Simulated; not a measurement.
# RuCl2: what a guessed cell relaxes into, part 3 of 3

Where does this trial cell of RuCl2 go when cell and atoms are let free?

DFT PBE, scalar-relativistic, plane waves, PAW.

## Step 4: Relaxation repeated from the relaxed cell

Contents of input.yaml:

```yaml
crystal:
  lattice:
    - [0.0, 4.0116997775, 4.0116997775]
    - [4.0116997775, 0.0, 4.0116997775]
    - [4.0116997775, 4.0116997775, 0.0]
  atoms:
    - { symbol: Ru, position: [0.5, 0.5, 0.5], spin: 3.2 }
    - { symbol: Ru, position: [0.75, 0.75, 0.75], spin: 3.2 }
    - { symbol: Cl, position: [0.125, 0.125, 0.125], spin: -0.29 }
    - { symbol: Cl, position: [0.625, 0.125, 0.125], spin: -0.29 }
    - { symbol: Cl, position: [0.125, 0.125, 0.625], spin: -0.29 }
    - { symbol: Cl, position: [0.125, 0.625, 0.125], spin: -0.29 }
basis:
  ecutwfc: 420
kpoints:
  mp_grid: { grid: [8, 8, 8] }
hamiltonian:
  xc: pbe
scf:
  occupations: { method: gaussian, width: 0.1 }
output:
  forces: true
  stress: true
  eigenvalues: true
  populations: true
  write_density: true
  write_potential: true
  elf: true
  volumetric_format: npy
magnetization:
  spin_polarized: true
relax:
  adjacent_minimum: "off"
  f_tol: 0.01
  max_steps: 80
  cell: { stress_tol: 0.05 }
```

Launch:

```sh
dft run input.yaml --threads 1 --pin off --max-ram 2560MiB --backend cpu --events-out ev --progress --plain --runs-dir out
```

The program printed:

```text
Warning: RAYON_NUM_THREADS=1 ignored (pool sized by the plan → 1); use --threads N
Engine: dft, x86_64-unknown-linux-gnu
Pseudopotentials: kind: paw
Pseudopotential: Ru, paw, valence charge 16, recommended cutoff 420 eV (normal), Ru.paw
Pseudopotential: Cl, paw, valence charge 7, recommended cutoff 420 eV (normal), Cl.paw
Functional definition: PBE
  parameter kappa = 0.804
  parameter beta = 0.06672455060314922
  exchange = pbe_x(kappa = kappa, mu = beta*pi^2/3)
  correlation = pbe_c(beta = beta)
Crystal: 6 atoms, lattice volume = 129.126 Å³
Basis set: ecut = 420 eV, 2565 PW (Γ), exchange–correlation on 80×80×80 points (8 copies of the dense FFT grid, shifted against one another)
Bands: 41, of which v1, the nominal top of the filled ones, is band 30 counted from 1 (29 counted from 0)
Symmetry: 48 space group operations
Space group: Fd-3m (ITA 227), of the structure as read, at distance tolerance 5.1e-5 Å
Magnetic group: BNS 227.128 (UNI 1630), of the structure as read, at distance tolerance 5.1e-5 Å
k-points: 29 of 512
Non-local potential: Ru, projectors of the file, l = 0: 3, l = 1: 2, l = 2: 2, l = 3: 1
Non-local potential: Cl, projectors of the file, l = 0: 2, l = 1: 2, l = 2: 2
PAW form: soft (Blöchl's): semilocal exchange-correlation on the pseudo side does not see the compensation charge
PAW one-centre angular grid: Ru, 590 points (default); XC on 64 Gauss nodes
PAW one-centre angular grid: Cl, 110 points (default); XC on 64 Gauss nodes
Initial density: superposition of atomic densities (chi_scale 0.1, normalization cell, long waves kept (reshape's long-wave potential 0.02 eV rms))
Starting moments: Σ|m| = 7.56 μB on 6 of 6 sites
Initial wavefunctions: pseudopotential atomic-orbital guess
Functional: x = pbe(κ = 0.804, μ = 0.2195149727645171), c = pbe(β = 0.06672455060314922)
iter 1 solved again at ethr=1.38e-3 eV; its pass at ethr=3.10e-3 eV (dr2=8.27e-1 eV) is discarded
SCF iter   1: F=—  HF=-16065.772541 eV  |F-HF|=—  |Δ(HF+E_count)|=         —  Δρ=1.61e-2 (↑1.50e-2 ↓1.61e-2)  dr2=8.29e-1  dr2_m=1.35e-1  M=4.837 μB ∫|m|=6.546 μB  β_m=0.30  ethr=1.38e-3  ⟨swp⟩=1.5  Hψ=11708  notcnv=0
Mixer restart at iter 1: flushing history
preconditioner: auto → Kerker (q_TF=auto, 2.401 Å⁻¹)  [metal: Δε(μ)=0.002 eV  Ē_g=8.226 eV  σ=0.100 eV  W_gap=0.01  n_scr=26 (ndim 8)  ℏωp=21.7 eV  f_vac=0.000  D(μ)=9.46/eV (n_scr^D=112)]
spin=Collinear: Kerker preconditioning applied to the charge; magnetization (m = ρ↑ − ρ↓) channel mixes plain (no charge-response kernel on spin).
SCF iter   2: F=—  HF=-16065.705050 eV  |F-HF|=—  |Δ(HF+E_count)|=   6.75e-2  Δρ=1.37e-2 (↑1.05e-2 ↓1.37e-2)  dr2=3.05e-1  dr2_m=9.84e-2  M=4.887 μB ∫|m|=6.636 μB  β_m=0.62  ethr=1.38e-3  ⟨swp⟩=1.5  Hψ=2663  notcnv=0
SCF iter   3: F=—  HF=-16065.885138 eV  |F-HF|=—  |Δ(HF+E_count)|=   1.80e-1  Δρ=9.03e-3 (↑2.68e-3 ↓9.03e-3)  dr2=1.02e-1  dr2_m=3.01e-2  M=5.034 μB ∫|m|=6.919 μB  β_m=0.81  ethr=5.08e-4  ⟨swp⟩=2.6  Hψ=4510  notcnv=0  defer=156
SCF iter   4: F=—  HF=-16065.991077 eV  |F-HF|=—  |Δ(HF+E_count)|=         —  Δρ=3.83e-3 (↑1.34e-3 ↓3.83e-3)  dr2=3.25e-2  dr2_m=5.38e-3  M=5.025 μB ∫|m|=7.121 μB  β_m=0.81  ethr=1.70e-4  ⟨swp⟩=2.5  Hψ=4200  notcnv=0  defer=214
Mixer restart at iter 4: flushing history
SCF iter   5: F=—  HF=-16065.988604 eV  |F-HF|=—  |Δ(HF+E_count)|=   2.47e-3  Δρ=1.63e-3 (↑1.26e-3 ↓1.63e-3)  dr2=4.77e-3  dr2_m=1.12e-3  M=4.962 μB ∫|m|=7.133 μB  β_m=0.90  ethr=5.42e-5  ⟨swp⟩=1.8  Hψ=3332  notcnv=0  defer=204
SCF iter   6: F=—  HF=-16065.991430 eV  |F-HF|=—  |Δ(HF+E_count)|=   2.83e-3  Δρ=5.39e-4 (↑5.39e-4 ↓5.34e-4)  dr2=3.94e-4  dr2_m=1.81e-4  M=4.919 μB ∫|m|=7.133 μB  β_m=0.95  ethr=7.96e-6  ⟨swp⟩=2.0  Hψ=4008  notcnv=0  defer=212
SCF iter   7: F=—  HF=-16065.992078 eV  |F-HF|=—  |Δ(HF+E_count)|=   6.48e-4  Δρ=3.41e-4 (↑2.20e-4 ↓3.41e-4)  dr2=4.76e-4  dr2_m=3.82e-5  M=4.904 μB ∫|m|=7.131 μB  β_m=0.98  ethr=6.57e-7  ⟨swp⟩=2.1  Hψ=3872  notcnv=0  defer=219
SCF iter   8: F=—  HF=-16065.992098 eV  |F-HF|=—  |Δ(HF+E_count)|=   1.97e-5  Δρ=1.63e-4 (↑5.04e-5 ↓1.63e-4)  dr2=7.21e-5  dr2_m=6.54e-6  M=4.909 μB ∫|m|=7.136 μB  β_m=0.99  ethr=6.57e-7  ⟨swp⟩=2.1  Hψ=3329  notcnv=0  defer=219
SCF iter   9: F=—  HF=-16065.992137 eV  |F-HF|=—  |Δ(HF+E_count)|=   3.94e-5  Δρ=5.51e-5 (↑1.37e-5 ↓5.51e-5)  dr2=5.67e-6  dr2_m=9.44e-7  M=4.908 μB ∫|m|=7.137 μB  β_m=0.99  ethr=1.20e-7  ⟨swp⟩=2.5  Hψ=3607  notcnv=0  defer=219
SCF iter  10: F=—  HF=-16065.992140 eV  |F-HF|=—  |Δ(HF+E_count)|=   3.37e-6  Δρ=1.06e-5 (↑5.51e-6 ↓1.06e-5)  dr2=3.22e-7  dr2_m=3.15e-8  M=4.907 μB ∫|m|=7.137 μB  β_m=1.00  ethr=9.46e-9  ⟨swp⟩=2.4  Hψ=3567  notcnv=0  defer=219
SCF iter  11: F=—  HF=-16065.992140 eV  |F-HF|=—  |Δ(HF+E_count)|=   1.94e-7  Δρ=8.21e-7 (↑5.90e-7 ↓8.21e-7)  dr2=1.57e-9  dr2_m=2.38e-10  M=4.907 μB ∫|m|=7.137 μB  β_m=1.00  ethr=5.36e-10  ⟨swp⟩=2.5  Hψ=4201  notcnv=0  defer=219
SCF iter  12: F=-16065.992140 eV  HF=-16065.992140 eV  |F-HF|=9.09e-12  |Δ(HF+E_count)|=  8.44e-10  Δρ=1.34e-7 (↑1.34e-7 ↓1.01e-7)  dr2=5.01e-11  dr2_m=4.49e-12  M=4.907 μB ∫|m|=7.137 μB  ethr=2.61e-12  ⟨swp⟩=9.6  Hψ=14088  notcnv=0
SCF 1 converged in 12 iterations: F = -16065.992140 eV  dr2 = 5.01e-11
relax step   1: F+E_penalty+E_count = -16065.99214044 eV  Δ(F+E_penalty+E_count) = +0.000e0 eV  max|allowed force component| = 1.349e-18 eV/Å  Δτ_max = 0.0000 Å  P = +0.002 GPa  Ω = 129.126 Å³  (12 SCF iters, accepted)
Initial density: handed on by an earlier stage of this run
Starting moments: Σ|m| = 7.56 μB on 6 of 6 sites; this step starts from the density that it was given
Initial wavefunctions: pseudopotential atomic-orbital guess (no wavefunctions were taken with the density)
iter 1 solved again at ethr=7.84e-9 eV; its pass at ethr=3.10e-3 eV (dr2=4.70e-6 eV) is discarded
SCF iter   1: F=—  HF=-16065.992141 eV  |F-HF|=—  |Δ(HF+E_count)|=         —  Δρ=2.25e-7 (↑2.25e-7 ↓2.11e-7)  dr2=1.67e-10  dr2_m=2.23e-11  M=4.907 μB ∫|m|=7.137 μB  β_m=0.65  ethr=7.84e-9  ⟨swp⟩=4.2  Hψ=16589  notcnv=0
preconditioner: auto → Kerker (q_TF=auto, 1.914 Å⁻¹)  [metal: Δε(μ)=0.021 eV  Ē_g=8.352 eV  σ=0.100 eV  W_gap=0.11  n_scr=14 (ndim 8)  ℏωp=21.7 eV  f_vac=0.000  D(μ)=4.48/eV (n_scr^D=26)]
spin=Collinear: Kerker preconditioning applied to the charge; magnetization (m = ρ↑ − ρ↓) channel mixes plain (no charge-response kernel on spin).
SCF iter   2: F=—  HF=-16065.992140 eV  |F-HF|=—  |Δ(HF+E_count)|=   3.26e-7  Δρ=1.61e-7 (↑1.61e-7 ↓1.61e-7)  dr2=1.46e-10  dr2_m=6.23e-12  M=4.907 μB ∫|m|=7.137 μB  β_m=0.35  ethr=1.00e-12  ⟨swp⟩=2.9  Hψ=5363  notcnv=0
SCF iter   3: F=—  HF=-16065.992140 eV  |F-HF|=—  |Δ(HF+E_count)|=  2.73e-11  Δρ=1.06e-7 (↑1.06e-7 ↓1.01e-7)  dr2=5.30e-11  dr2_m=2.64e-12  M=4.907 μB ∫|m|=7.137 μB  β_m=0.67  ethr=1.00e-12  ⟨swp⟩=1.0  Hψ=2378  notcnv=0
SCF iter   4: F=—  HF=-16065.992140 eV  |F-HF|=—  |Δ(HF+E_count)|=  1.46e-11  Δρ=9.27e-8 (↑6.82e-8 ↓9.27e-8)  dr2=4.23e-11  dr2_m=2.49e-12  M=4.907 μB ∫|m|=7.137 μB  β_m=0.74  ethr=1.00e-12  ⟨swp⟩=1.0  Hψ=2378  notcnv=0
SCF iter   5: F=—  HF=-16065.992140 eV  |F-HF|=—  |Δ(HF+E_count)|=  5.46e-12  Δρ=1.08e-7 (↑6.66e-8 ↓1.08e-7)  dr2=6.23e-11  dr2_m=3.50e-12  M=4.907 μB ∫|m|=7.137 μB  β_m=0.71  ethr=1.00e-12  ⟨swp⟩=1.0  Hψ=2378  notcnv=0
SCF iter   6: F=-16065.992140 eV  HF=-16065.992140 eV  |F-HF|=2.55e-11  |Δ(HF+E_count)|=  3.64e-12  Δρ=6.70e-8 (↑5.23e-8 ↓6.70e-8)  dr2=2.36e-11  dr2_m=1.22e-12  M=4.907 μB ∫|m|=7.137 μB  ethr=1.00e-12  ⟨swp⟩=3.7  Hψ=8881  notcnv=0
SCF 2 converged in 6 iterations: F = -16065.992140 eV  dr2 = 2.36e-11
relax step   2: F+E_penalty+E_count = -16065.99214044 eV  Δ(F+E_penalty+E_count) = -2.001e-11 eV  max|allowed force component| = 1.927e-18 eV/Å  Δτ_max = 0.0000 Å  P = +0.002 GPa  Ω = 129.126 Å³  stress off target by 1.80e-3 GPa  SCF on the basis re-selected at this cell (its energy is not comparable with the rows above)  (6 SCF iters)
basis re-selected at this cell: Δ(F+E_penalty+E_count) = -2.001e-11 eV, ΔP = -0.000 GPa vs the last step (what re-selecting the basis moved, of the pressure what is left beyond the Pulay correction that the steps carried, after the strain that the cell walked since its last selection, with what the two solves' SCF thresholds leave and, on support functions, any second-order correction that the steps lacked; it is no measure of the basis error at this ecutwfc). This SCF's stress stands 1.80e-3 GPa from its target on what of the cell is left free (relax.cell.stress_tol is 5.00e-2 GPa) and its largest allowed force component is 1.93e-18 eV/Å (relax.f_tol is 1.00e-2 eV/Å): within both
SCF converged after 6 iterations
Magnetization: 4.9073 μB (32.4536 up, 27.5464 down)
Absolute magnetization: 7.1348 μB (∫|ρ↑−ρ↓|, with the PAW one-centre terms)
Spin contamination: 1.2779 ħ² per cell (⟨S²⟩ above its minimum at these occupations)
Per-site moments (μB) at R_I (Å): [(2.908812111722558, 1.3721093650192229), (2.908812111722557, 1.3721093650192226), (-0.2595955584822352, 1.1701387981613607), (-0.25959555848223487, 1.1701387981613605), (-0.2595955584822352, 1.1701387981613607), (-0.2595955584822353, 1.1701387981613605)]
Free energy (F): -16065.992140 eV
Harris-Foulkes:  -16065.992140 eV  (|F-HF|=2.55e-11)
Internal energy: -16065.969757 eV  (E = F + TS)
E sigma→0 (E₀):  -16065.980949 eV
Entropy (-TS):   -0.022383 eV (-3.731 meV/atom)
Fermi energy:    7.620803 eV
--- Per-component energies (eV) ---
  E_band       = -547.693271
  E_kinetic    = 1664.034414
  E_local      = -4873.354663  (includes V_loc(G=0)·N_el)
  E_nonlocal   = 818.673491
  E_hartree    = 1615.406911
  E_xc         = -797.082384
  E_vxc        = -949.253440  (∫ρ·V_xc dr)
  E_paw        = -9564.040561  (= ΣΔE_a)
  E_vpaw       = -438.606765  (= ΣTr[D̂ρ^β])
  E_aug_tail   = 0.000018  (compensation charges beyond the density's cutoff)
  E_ewald      = -4929.606983
  E_smearing   = -0.022383  (= −TS)
  E_closure    = -0.000000  (closes the sum)
  Σ components = -16065.992140   (vs F -16065.992140, Δ=0.00e0)
--- Forces (eV/Å), atoms counted from 1 ---
  atom   1  Ru     0.00000000    -0.00000000     0.00000000
  atom   2  Ru     0.00000000    -0.00000000     0.00000000
  atom   3  Cl     0.00000000    -0.00000000    -0.00000000
  atom   4  Cl     0.00000000     0.00000000     0.00000000
  atom   5  Cl     0.00000000    -0.00000000    -0.00000000
  atom   6  Cl     0.00000000     0.00000000    -0.00000000
  max |Σ_I F_I| component: 2.31e-18 eV/Å
--- Stress (GPa, compression-positive) ---
        0.001804       0.000000       0.000000
        0.000000       0.001804       0.000000
       -0.000000      -0.000000       0.001804
  P = ⅓ Tr σ = 0.0018 GPa (0.018 kbar)
--- Band table (eV; the first three rows and the last of 58) ---
  k-point 0 ↑: bands = ["-65.7902", "-65.7873", "-35.8684", "-35.8684", "-35.8684", "-35.8519", "-35.8519", "-35.8519", "-8.5226", "-6.3064", "-6.3064", "-6.3064", "1.3902", "2.6554", "2.6554", "2.6554", "3.1037", "3.1037", "5.3794", "5.3794", "5.3794", "5.6981", "5.6981", "6.2600", "6.2708", "6.2708", "6.4242", "6.4242", "6.4242", "7.0393", "7.0393", "7.0393", "8.2231", "8.2231", "8.2231", "11.3052", "11.3052", "11.3052", "12.2185", "16.8552", "17.1943"]
  k-point 1 ↑: bands = ["-65.7901", "-65.7873", "-35.8686", "-35.8686", "-35.8682", "-35.8521", "-35.8517", "-35.8517", "-8.4735", "-6.4000", "-6.3108", "-6.3108", "1.5365", "2.6368", "2.7218", "2.7218", "3.1701", "3.1701", "5.3266", "5.3266", "5.4003", "5.6827", "5.6827", "6.1935", "6.1935", "6.3008", "6.4043", "6.4043", "6.4744", "6.9507", "6.9507", "7.0425", "7.9343", "8.1820", "8.1820", "10.7016", "11.5245", "11.5245", "13.1769", "16.4190", "17.0232"]
  k-point 2 ↑: bands = ["-65.7899", "-65.7876", "-35.8690", "-35.8690", "-35.8676", "-35.8527", "-35.8513", "-35.8513", "-8.3367", "-6.6395", "-6.3214", "-6.3214", "1.8360", "2.7401", "2.8741", "2.8741", "3.3881", "3.3881", "5.1501", "5.1501", "5.3878", "5.6578", "5.6578", "5.9963", "5.9963", "6.0331", "6.3529", "6.3529", "6.7055", "6.7187", "6.7187", "7.0505", "7.5952", "8.1303", "8.1303", "10.1216", "12.1019", "12.1019", "14.3483", "15.5759", "16.6171"]
  k-point 28 ↓: bands = ["-63.7764", "-63.7764", "-33.7241", "-33.7241", "-33.7122", "-33.7122", "-33.7002", "-33.7002", "-7.8747", "-7.8747", "-6.6641", "-6.6641", "2.8893", "2.8893", "3.0220", "3.0220", "4.3999", "4.3999", "4.6263", "4.6263", "5.9121", "5.9121", "6.7048", "6.7048", "6.9439", "6.9439", "7.4315", "7.4315", "7.8575", "7.8575", "8.2880", "8.2880", "8.3614", "8.3614", "10.7387", "10.7387", "12.9952", "12.9952", "15.1690", "15.1690", "16.6400"]
--- Relaxed structure (1 steps of the walk, 1 accepted, 1 SCFs on fresh bases) ---
  F+E_penalty+E_count = -16065.99214044 eV   max|allowed force component| = 1.927e-18 eV/Å   (the final SCF, on the basis selected at the relaxed cell)
  cell:  # Å, volume = 129.1265 Å³
    - [0.0, 4.0116997775, 4.0116997775]
    - [4.0116997775, 0.0, 4.0116997775]
    - [4.0116997775, 4.0116997775, 0.0]
  atoms:
    - { symbol: Ru, position: [0.5000000000000001, 0.5000000000000001, 0.5000000000000001] }
    - { symbol: Ru, position: [0.7500000000000001, 0.7500000000000001, 0.7500000000000001] }
    - { symbol: Cl, position: [0.12500000000000003, 0.12500000000000003, 0.12500000000000003] }
    - { symbol: Cl, position: [0.625, 0.12500000000000003, 0.125] }
    - { symbol: Cl, position: [0.12500000000000003, 0.12500000000000003, 0.625] }
    - { symbol: Cl, position: [0.12500000000000003, 0.625, 0.125] }
--- Löwdin populations: 6 sites ---
  site symbol       q [e]    m [muB]
     0     Ru     15.4040     2.9822
     1     Ru     15.4040     2.9822
     2     Cl      7.2334    -0.2651
     3     Cl      7.2334    -0.2651
     4     Cl      7.2334    -0.2651
     5     Cl      7.2334    -0.2651
  spilling = 0.004307 (of n_electrons = 60.000000)
```

Wall time 2.2 min (1 thread of Intel Xeon at 2.50GHz (Skylake/Cascade Lake), shared host); peak memory 0.59 GiB.

The steps of the relaxation:

| step | energy from step 1 (eV/cell) | largest force component (eV/Å) | pressure (GPa) | volume (Å³) |
| --- | --- | --- | --- | --- |
| 1 | 0.0000 | 0.0000 | 0.00 | 129.13 |
| 2 | 0.0000 | 0.0000 | 0.00 | 129.13 |

Step 1 is the start. Step 2 repeats the geometry before it on a plane-wave basis chosen anew for that cell, so its energy need not be comparable with the rows above.

Lengths and angles in the start's conventional setting:

|  | before | after | change |
| --- | --- | --- | --- |
| a (Å) | 8.023 | 8.023 | 0.0 % |
| b (Å) | 8.023 | 8.023 | 0.0 % |
| c (Å) | 8.023 | 8.023 | 0.0 % |
| volume (Å³/atom) | 21.52 | 21.52 | 0.0 % |
| shortest distance (Å) | 2.837 | 2.837 | 0.0 % |
| space group (0.01 Å) | Fd-3m | Fd-3m | same |

Forces and stress were held to the start's 48 operations: a distortion of lower symmetry was not tested.

Per atom:

```csv
atom,moment in the atom's sphere (μB),Löwdin electrons
Ru1,2.91,15.40
Ru2,2.91,15.40
Cl3,-0.26,7.23
Cl4,-0.26,7.23
Cl5,-0.26,7.23
Cl6,-0.26,7.23
```

The Löwdin counts miss 0.26 of the 60 electrons, which the atomic orbitals do not span, so they are no charges.

The maps below are laid out on this run's own conventional cell (a, b, c = 8.023, 8.023, 8.023 Å).

Density in a lattice plane of the grid's cell (edges 8.02 and 8.02 Å, at 0.125 of the third edge), which holds Cl.

Ten even steps from ' ' (0.06 e/Å³) to '@' (1.63 e/Å³):
```
..                    ..::..        ..==%%@@%%==
::                                  ::%%@@==@@%%
::                                  ::%%@@--@@%%
..        ..::..                    ..==%%@@%%==
        ..::--::..        ..::--::..  ..::--::..
          ..::..        ..==%%@@%%==..          
                        ::%%@@--@@%%::          
                        ::%%@@==@@%%::          
::..                    ..==%%@@%%==..        ..
--::..        ..::::::..  ..::::::..        ..::
::..        ..==%%@@%%==..                    ..
            ::%%@@==@@%%::                      
            ::%%@@--@@%%::                      
            ..==%%@@%%==..        ..::..        
  ..::--::..  ..::--::..        ..::--::..      
..==%%@@%%==..                    ..::..        
::%%@@--@@%%::                                  
::%%@@==@@%%::                                  
..==%%@@%%==..        ..::..                    
  ..::::::..        ..::--::..        ..::::::..
```
Columns run along the first of these edges and rows up along the second, over one cell in 24 and 20 even steps from the bottom left corner. Atoms in the plane (fractional): Cl at (0.12, 0.12), Cl at (0.62, 0.62), Cl at (0.38, 0.38), Cl at (0.88, 0.88).

ELF in the same plane.

Ten even steps from '0' (0.05) to '9' (0.87):
```
401221001122221002799999
820000012222110003898579
930001122221000002898479
720012222110012210499999
300112221100368873137886
001122221002799999401221
012222110003997489820000
122221000002897589830001
222110012210499999720012
221100378973037987300112
221002799999401221001122
110003898579820000012222
000002898479930001122221
012210499999720012222110
368873137886300112221100
799999401221001122221002
997489820000012222110003
897589830001122221000002
499999720012222110012210
037987300112221100378973
```
Columns run along the first of these edges and rows up along the second, over one cell in 24 and 20 even steps from the bottom left corner. Atoms in the plane (fractional): Cl at (0.12, 0.12), Cl at (0.62, 0.62), Cl at (0.38, 0.38), Cl at (0.88, 0.88).

Both are smooth fields of the valence electrons: close to the nuclei they are not physical.

Spin density (up less down) in a lattice plane of the grid's cell (edges 8.02 and 8.02 Å, at 0.125 of the third edge), which holds Cl.

Ten even steps from '0' (-0.14 e/Å³) to '9' (0.29 e/Å³):
```
233333333345754333333101
233333333333443333223200
233334433333333333210222
333345654333333333210123
333347974333333222322233
333345654333332101233333
333333443333222201233333
433333333333200232233334
754333333333210133333345
974333333222322233333347
754333333101233333333345
443333223200233333333333
333333210222233334433333
333333210123333345654333
333222322233333347974333
332101233333333345654333
222201233333333333443333
200232233334433333333333
210133333345754333333333
322233333347974333333222
```
Columns run along the first of these edges and rows up along the second, over one cell in 24 and 20 even steps from the bottom left corner. Atoms in the plane (fractional): Cl at (0.12, 0.12), Cl at (0.62, 0.62), Cl at (0.38, 0.38), Cl at (0.88, 0.88).

Outside the cores ELF peaks at 0.88 in the shell around Cl, 0.7 Å from Cl.

## Step 5: What came out

This closing draws on all 3 parts. Changes of volume or cell count from the first structure of part 1.

```
                                                              quantity                                                                      value
                                symmetry at the end (tolerance 0.05 Å)                                                space group Fd-3m (No. 227)
                                                     conventional cell  a = 8.023 Å, b = 8.023 Å, c = 8.023 Å, α = 90.00°, β = 90.00°, γ = 90.00°
                                                                volume                                                              21.52 Å³/atom
energy over the elements (uncorrected; H, N, O, F and Cl as molecules)                                                              +1.53 eV/atom
                                                       gap on the mesh                                                               none (metal)
                                                          total moment                                                               4.91 μB/cell
```

**Reading.** The space group Fd-3m (No. 227) is kept, and the volume per atom shrinks by 13.0 % from the first guess. With a positive formation energy it can't be a ground state. No finished test with a distortion of lower symmetry is shown, so the end may be a saddle point. Other magnetic orders were not searched.
